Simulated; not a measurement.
# MnFeC4N4: from a guess to a relaxed structure

Where does this trial cell of MnFeC4N4 go when cell and atoms are let free?

Computed with an electronic-structure code (DFT PBE, scalar-relativistic, plane waves, PAW, unless a step's input says otherwise).

2 further runs of the same task are left out: 1 that didn't finish, 1 set aside as unsound or not needed.

## 1. Starting point

It takes space group P-43m (No. 215, cubic). Conventional cell: a = 5.933 Å, b = 5.933 Å, c = 5.933 Å, α = 90.00°, β = 90.00°, γ = 90.00°. Around Mn (site symmetry -43m) lie 4 C at 1.94 Å. Around Fe (site symmetry -43m) lie 4 N at 2.03 Å. C (site symmetry 3m) has 1 N at 1.17 Å as nearest neighbours. N (site symmetry 3m) has 1 C at 1.17 Å as nearest neighbours.

Coordinates:

```xyz
10
Lattice="5.9329 0.0000 0.0000 0.0000 5.9329 0.0000 0.0000 0.0000 5.9329" Properties=species:S:1:pos:R:3 pbc="T T T"
Mn    0.0000    0.0000    0.0000
Fe    2.9664    2.9664    2.9664
C     1.1189    1.1189    1.1189
C     1.1189    4.8139    4.8139
C     4.8139    1.1189    4.8139
C     4.8139    4.8139    1.1189
N     1.7944    1.7944    1.7944
N     1.7944    4.1384    4.1384
N     4.1384    1.7944    4.1384
N     4.1384    4.1384    1.7944
```

Recipe of the guess: two interpenetrating cyanide-bridged diamond nets (P-43m, No. 215). Its size is a rough estimate.

## 2. A first look at the guess

input.yaml

```yaml
crystal:
  lattice:
    - [5.93285137, 0.0, 0.0]
    - [0.0, 5.93285137, 0.0]
    - [0.0, 0.0, 5.93285137]
  atoms:
    - { symbol: Mn, position: [0.0, 0.0, 0.0], spin: 4.0 }
    - { symbol: Fe, position: [0.5, 0.5, 0.5], spin: 4.0 }
    - { symbol: C, position: [0.18859478, 0.18859478, 0.18859478] }
    - { symbol: C, position: [0.18859478, 0.81140522, 0.81140522] }
    - { symbol: C, position: [0.81140522, 0.18859478, 0.81140522] }
    - { symbol: C, position: [0.81140522, 0.81140522, 0.18859478] }
    - { symbol: "N", position: [0.30245232, 0.30245232, 0.30245232] }
    - { symbol: "N", position: [0.30245232, 0.69754768, 0.69754768] }
    - { symbol: "N", position: [0.69754768, 0.30245232, 0.69754768] }
    - { symbol: "N", position: [0.69754768, 0.69754768, 0.30245232] }
basis:
  ecutwfc: 420
kpoints:
  mp_grid: { grid: [4, 4, 4] }
hamiltonian:
  xc: pbe
scf:
  occupations: { method: gaussian, width: 0.1 }
  lower_state_search: "off"
output:
  forces: true
  stress: true
  eigenvalues: true
  populations: true
magnetization:
  spin_polarized: true
```

Command:

```console
$ dft run input.yaml --threads 1 --pin off --max-ram 2560MiB --backend cpu --events-out ev --progress --plain --runs-dir out
```

What it wrote:

```text
[... 54 lines left out ...]
SCF 1 converged in 19 iterations: F = -10914.669958 eV  dr2 = 9.87e-8
SCF converged after 19 iterations
Magnetization: 9.0000 μB (38.0000 up, 29.0000 down)
Absolute magnetization: 9.0197 μB (∫|ρ↑−ρ↓|, with the PAW one-centre terms)
Spin contamination: 0.0439 ħ² per cell (⟨S²⟩ above its minimum at these occupations)
Per-site moments (μB) at R_I (Å): [(3.202520747880142, 0.7994249837160304), (3.3466460914328953, 0.8373749839053851), (0.0028143956825814045, 0.4826250337387247), (0.002814395682581355, 0.48262503373872484), (0.00281439568258138, 0.48262503373872484), (0.0028143956825814106, 0.48262503373872484), (0.07394778128183357, 0.4826250337387247), (0.0739477812818336, 0.48262503373872484), (0.07394778128183359, 0.48262503373872484), (0.07394778128183345, 0.48262503373872484)]
Free energy (F): -10914.669958 eV
Harris-Foulkes:  -10914.669958 eV  (|F-HF|=8.16e-8)
Internal energy: -10914.625367 eV  (E = F + TS)
E sigma→0 (E₀):  -10914.647662 eV
Entropy (-TS):   -0.044590 eV (-4.459 meV/atom)
Fermi energy:    0.922051 eV
--- Per-component energies (eV) ---
  E_band       = -1197.118483
  E_kinetic    = 1491.613462
  E_local      = -9843.930748  (includes V_loc(G=0)·N_el)
  E_nonlocal   = 774.103123
  E_hartree    = 3948.165923
  E_xc         = -645.192426
  E_vxc        = -814.187064  (∫ρ·V_xc dr)
  E_paw        = -3574.647354  (= ΣΔE_a)
  E_vpaw       = -701.038890  (= ΣTr[D̂ρ^β])
  E_aug_tail   = 0.001223  (compensation charges beyond the density's cutoff)
  E_ewald      = -3064.738571
  E_smearing   = -0.044590  (= −TS)
  E_closure    = -0.000000  (closes the sum)
  Σ components = -10914.669958   (vs F -10914.669958, Δ=0.00e0)
--- Forces (eV/Å), atoms counted from 1 ---
  atom   1  Mn    -0.00000000     0.00000000    -0.00000000
  atom   2  Fe    -0.00000000     0.00000000    -0.00000000
  atom   3  C      0.59247932     0.59247932     0.59247932
  atom   4  C      0.59247932    -0.59247932    -0.59247932
  atom   5  C     -0.59247932     0.59247932    -0.59247932
  atom   6  C     -0.59247932    -0.59247932     0.59247932
  atom   7  N      0.55689167     0.55689167     0.55689167
  atom   8  N      0.55689167    -0.55689167    -0.55689167
  atom   9  N     -0.55689167     0.55689167    -0.55689167
  atom  10  N     -0.55689167    -0.55689167     0.55689167
  max |Σ_I F_I| component: 5.55e-16 eV/Å
--- Stress (GPa, compression-positive) ---
        1.679624      -0.000000       0.000000
       -0.000000       1.679624      -0.000000
       -0.000000       0.000000       1.679624
  P = ⅓ Tr σ = 1.6796 GPa (16.796 kbar)
--- Band table (eV; the first three rows and the last of 20) ---
  k-point 0 ↑: bands = ["-88.8521", "-80.0405", "-54.8767", "-54.8767", "-54.8767", "-48.7732", "-48.7732", "-48.7732", "-16.8047", "-16.6911", "-16.6911", "-16.6911", "-7.3005", "-6.4169", "-6.4169", "-6.4169", "-5.1078", "-4.1260", "-4.1260", "-4.1260", "-3.8200", "-3.8200", "-3.1237", "-3.1237", "-3.1237", "-2.6622", "-2.6622", "-2.6622", "-2.0513", "-2.0513", "-1.1334", "-1.1334", "-1.1334", "-0.7863", "-0.7863", "0.2857", "0.2857", "0.2857", "5.0430", "5.0430", "5.0430", "5.5896", "5.5896", "6.0336", "6.2807", "6.2807", "6.2807", "8.6720"]
  k-point 1 ↑: bands = ["-88.8521", "-80.0405", "-54.8767", "-54.8767", "-54.8767", "-48.7732", "-48.7732", "-48.7732", "-16.7901", "-16.7057", "-16.6909", "-16.6909", "-7.2067", "-6.6042", "-6.4172", "-6.4172", "-4.9628", "-4.1595", "-4.1338", "-4.1338", "-3.7451", "-3.7156", "-3.2636", "-3.0696", "-3.0696", "-2.9719", "-2.7340", "-2.7340", "-1.9509", "-1.7767", "-1.3261", "-1.1861", "-1.1861", "-0.8540", "-0.7266", "0.3780", "0.4402", "0.4402", "5.0206", "5.0206", "5.1220", "5.5338", "5.6392", "6.1213", "6.1213", "6.1948", "6.3550", "8.2509"]
  k-point 2 ↑: bands = ["-88.8522", "-80.0405", "-54.8767", "-54.8767", "-54.8767", "-48.7732", "-48.7732", "-48.7732", "-16.7663", "-16.7296", "-16.6909", "-16.6909", "-6.9819", "-6.9067", "-6.4176", "-6.4176", "-4.8214", "-4.2053", "-4.1414", "-4.1414", "-3.5625", "-3.5039", "-3.4802", "-3.3343", "-2.9782", "-2.9782", "-2.8429", "-2.8429", "-1.7936", "-1.5568", "-1.5524", "-1.2306", "-1.2306", "-0.9495", "-0.6802", "0.4558", "0.5905", "0.5905", "4.9882", "4.9882", "5.3141", "5.3703", "5.7084", "5.9741", "5.9741", "6.0895", "7.0962", "7.3043"]
  k-point 9 ↓: bands = ["-84.6869", "-75.9653", "-50.8036", "-50.8036", "-50.8036", "-44.7855", "-44.7855", "-44.7855", "-16.5451", "-16.4990", "-16.4990", "-16.4990", "-6.9669", "-5.9043", "-5.9043", "-5.9043", "-4.4087", "-3.2464", "-3.2464", "-3.2464", "-3.1292", "-3.1292", "-3.1292", "-2.8239", "-2.8239", "-2.3191", "-2.3191", "-2.3191", "0.7803", "0.7803", "2.0388", "2.0388", "2.0388", "2.3368", "2.3368", "2.9207", "2.9207", "2.9207", "6.3788", "6.3788", "6.3788", "6.4512", "6.4512", "6.4512", "6.6849", "6.6849", "8.3843", "8.3843"]
--- Löwdin populations: 10 sites ---
  site symbol       q [e]    m [muB]
     0     Mn     13.8899     3.9200
     1     Fe     14.7265     3.6500
     2      C      4.1419     0.0877
     3      C      4.1419     0.0877
     4      C      4.1419     0.0877
     5      C      4.1419     0.0877
     6      N      5.2977     0.2266
     7      N      5.2977     0.2266
     8      N      5.2977     0.2266
     9      N      5.2977     0.2266
  spilling = 0.009330 (of n_electrons = 67.000000)
```

It took 38 s on 1 thread of Arm Neoverse V1, shared host; peak memory 0.48 GiB.

Site by site:

```csv
atom,moment in the atom's sphere (μB),Löwdin electrons
Mn1,3.20,13.89
Fe2,3.35,14.73
C3,0.00,4.14
C4,0.00,4.14
C5,0.00,4.14
C6,0.00,4.14
N7,0.07,5.30
N8,0.07,5.30
N9,0.07,5.30
N10,0.07,5.30
```

The Löwdin counts miss 0.63 of the 67 electrons, which the atomic orbitals do not span, so they are no charges.

Read-out: pressure 1.7 GPa, largest force 1.03 eV/Å, gap on this mesh none (metal). A cheap, loose relaxation comes first.

(Continued in part 2 of 4.)
